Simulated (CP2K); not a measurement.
# AM1 run of C3H7NSi (SMILES N[SiH]1C=CC1)

Aim: the vertical electron affinity of C3H7NSi at AM1, from 2 runs. 

The results are computed with CP2K 2026.2.

2 further runs of the same task are left out: 1 that didn't finish, 1 set aside as unsound or not needed.

**1. The structure to begin with**

C3H7NSi: 12 atoms, total charge 0, spin state singlet. As SMILES, `N[SiH]1C=CC1`. Geometry: a rough force-field guess. This is one conformer, not always the lowest.

Bond lengths: N1–Si2 1.685 Å, Si2–C3 1.863 Å, C3–C4 1.422 Å, Si2–C5 1.886 Å, C4–C5 1.535 Å, N1–H6 1.093 Å, N1–H7 1.024 Å, Si2–H8 1.431 Å, C3–H9 1.054 Å, C4–H10 1.041 Å, C5–H11 1.100 Å, C5–H12 1.075 Å. Some angles: N1–Si2–C3 110.6°, N1–Si2–C5 115.4°, C3–Si2–C5 74.4°, Si2–C3–C4 94.9°, C3–C4–C5 100.0°, Si2–C5–C4 90.3°, N1–Si2–H8 115.0°, C3–Si2–H8 113.9°, C5–Si2–H8 120.5°, Si2–N1–H6 106.6°.

**2. A single-point energy at AM1**

Input file molecule.xyz:

```xyz
12

N      0.008900     1.067500     1.720600
Si    -0.624900    -0.102800     0.687100
C     -0.549100     0.475300    -1.082300
C      0.510300    -0.399600    -1.450700
C      0.646000    -1.212300    -0.155200
H     -0.727900     1.873800     1.769300
H      0.809400     1.535900     1.285900
H     -1.901400    -0.622200     1.073000
H     -1.030400     1.274200    -1.572900
H      0.923800    -0.548200    -2.394800
H      1.637800    -1.144500     0.316200
H      0.374500    -2.252400    -0.162200
```

Input file calc.inp:

```
&GLOBAL
   PROJECT calc
   RUN_TYPE ENERGY
   PRINT_LEVEL MEDIUM
&END

&FORCE_EVAL
   METHOD Quickstep
   &DFT
      CHARGE 0
      MULTIPLICITY 1
      &QS
         METHOD AM1
         EPS_DEFAULT 1.0E-10
         &SE
            &COULOMB
               CUTOFF [angstrom] 50
               RC_RANGE [angstrom] 0
            &END
            &EXCHANGE
               CUTOFF [angstrom] 50
               RC_RANGE [angstrom] 0
            &END
         &END
      &END
      &POISSON
         PERIODIC NONE
         POISSON_SOLVER ANALYTIC
      &END
      &SCF
         SCF_GUESS ATOMIC
         EPS_SCF 1.0E-06
         MAX_SCF 100
         ADDED_MOS 4
         &DIAGONALIZATION
            ALGORITHM STANDARD
         &END
         &MIXING
            METHOD DIRECT_P_MIXING
            ALPHA 0.4
         &END
      &END
      ! extra output
      &PRINT
         &MOMENTS
            PERIODIC F
            REFERENCE COM
            MAX_MOMENT 1
         &END
         &MO ON
            ENERGIES T
            OCCUPATION_NUMBERS T
            NDIGITS 6
            &EACH
               QS_SCF 0
            &END
            ADD_LAST NUMERIC
         &END
         &HIRSHFELD OFF
         &END
      &END
   &END
   ! atoms, cell and kinds
   &SUBSYS
      ! vacuum box
      &CELL
         ABC [angstrom] 11.5 12.1 12.2
         PERIODIC NONE
      &END
      &TOPOLOGY
         COORD_FILE_NAME molecule.xyz
         COORD_FILE_FORMAT XYZ
         &CENTER_COORDINATES
         &END
      &END
   &END
&END
```

Command:

```
OMP_NUM_THREADS=1 cp2k.psmp -i calc.inp -o calc.out
```

Output:

```text
CP2K| version string:                                       CP2K version 2026.2
[...]
 GLOBAL| Method name                                                        CP2K
[...]
 GLOBAL| Run type                                                         ENERGY
[...]
                             - Atoms:                                         12
[...]
                             - Spherical basis functions:                     27
[...]
 Number of electrons:                                                         28
[...]
     1 P_Mix/Diag. 0.40E+00    0.0     0.80881823       -20.4538046805 -2.05E+01
[...]
    17 DIIS/Diag.  0.40E-06    0.0     0.00000066       -28.2994887530 -1.27E-11
  *** SCF run converged in    17 steps ***
  Core-core repulsion energy [eV]:                           1962.56662258841538
  Core Hamiltonian energy [eV]:                             -1202.63006349273178
  Two-electron integral energy [eV]:                        -3060.00962099717981
  Electronic energy [eV]:                                   -2732.63487399132146
  Total energy [eV]:                                         -770.06825140290630
  Atomic reference energy [eV]:                               771.27920249644535
  Heat of formation [kcal/mol]:                                27.92519782715617
[...]
 SE_DIPOLE| Moment [Debye]          0.23191770      -0.54574064       0.21639146
 SE_DIPOLE| Derivative [a.u.]       0.00000000       0.00000000       0.00000000
 ENERGY| Total FORCE_EVAL ( QS ) energy [hartree]            -28.299488753026665
[...]
```

Run time: 0.24 s. Hardware: 1 thread of Arm Neoverse V2, shared host.

**3. The doublet anion, same level**

molecule.xyz is that of step 2.

Input file run.inp:

```
&FORCE_EVAL
 METHOD QS
 &DFT
  CHARGE -1
  MULTIPLICITY 2
  UNRESTRICTED_KOHN_SHAM T
  # Quickstep
  &QS
   METHOD AM1
   EPS_DEFAULT 1.0E-10
   &SE
    &COULOMB
     CUTOFF [angstrom] 50
     RC_RANGE [angstrom] 0
    &END
    &EXCHANGE
     CUTOFF [angstrom] 50
     RC_RANGE [angstrom] 0
    &END
   &END
  &END
  &POISSON
   PERIODIC NONE
   POISSON_SOLVER ANALYTIC
  &END
  &SCF
   SCF_GUESS ATOMIC
   EPS_SCF 1.0E-06
   MAX_SCF 150
   ADDED_MOS 4
   &DIAGONALIZATION
    ALGORITHM STANDARD
   &END
   &MIXING
    METHOD DIRECT_P_MIXING
    ALPHA 0.4
   &END
  &END
  # extra output
  &PRINT
   &MOMENTS
    PERIODIC F
    REFERENCE COM
    MAX_MOMENT 1
   &END
   &MO ON
    ENERGIES T
    OCCUPATION_NUMBERS T
    NDIGITS 6
    &EACH
     QS_SCF 0
    &END
    ADD_LAST NUMERIC
   &END
   &HIRSHFELD OFF
   &END
  &END
 &END
 &SUBSYS
  # box in angstrom
  &CELL
   ABC [angstrom] 11.5 12.1 12.2
   PERIODIC NONE
  &END
  &TOPOLOGY
   COORD_FILE_NAME molecule.xyz
   COORD_FILE_FORMAT XYZ
   &CENTER_COORDINATES
   &END
  &END
 &END
&END
&GLOBAL
 PROJECT_NAME run
 RUN_TYPE ENERGY
 PRINT_LEVEL MEDIUM
&END
```

Command:

```
OMP_NUM_THREADS=1 cp2k.psmp -i run.inp > run.out 2>&1
```

Output:

```text
CP2K| version string:                                       CP2K version 2026.2
[...]
 GLOBAL| Method name                                                        CP2K
[...]
 GLOBAL| Run type                                                         ENERGY
[...]
                             - Atoms:                                         12
[...]
                             - Spherical basis functions:                     27
[...]
 Number of electrons:                                                         15
[...]
     1 P_Mix/Diag. 0.40E+00    0.0     0.40598537       -20.6365698881 -2.06E+01
[...]
    25 DIIS/Diag.  0.26E-06    0.0     0.00000045       -28.2901795593 -1.94E-11
  *** SCF run converged in    25 steps ***
  Core-core repulsion energy [eV]:                           1962.56662258841538
  Core Hamiltonian energy [eV]:                             -1226.01632322297269
  Two-electron integral energy [eV]:                        -3012.73046944889302
  Electronic energy [eV]:                                   -2732.38155794741897
  Total energy [eV]:                                         -769.81493535900393
  Atomic reference energy [eV]:                               771.27920249644535
  Heat of formation [kcal/mol]:                                33.76680503698311
[...]
 SE_DIPOLE| Moment [Debye]          0.29389669      -0.46093531      -3.53706579
 SE_DIPOLE| Derivative [a.u.]       0.00000000       0.00000000       0.00000000
 ENERGY| Total FORCE_EVAL ( QS ) energy [hartree]            -28.290179559299595
[...]
```

Wall time 0.26 s (1 thread of Arm Neoverse V2, shared host).

**4. Results**

At AM1:

| quantity | value |
| --- | --- |
| singlet C3H7NSi: total energy | -28.29949 Eh |
| singlet C3H7NSi: dipole moment | 0.63 D |
| singlet C3H7NSi: HOMO energy | -9.50 eV |
| singlet C3H7NSi: LUMO energy | 0.83 eV |
| singlet C3H7NSi: HOMO–LUMO gap | 10.34 eV |
| singlet C3H7NSi: heat of formation | 27.9 kcal/mol |
| doublet anion: total energy | -28.29018 Eh |
| doublet anion: HOMO energy (highest over α and β) | -0.37 eV |
| doublet anion: LUMO energy (lowest over α and β) | 6.44 eV |
| doublet anion: heat of formation | 33.8 kcal/mol |
| vertical electron affinity (to the doublet anion) | -0.253 eV |

In words: The anion lies 0.25 eV (24.4 kJ/mol) above the neutral: the electron isn't bound at this level.
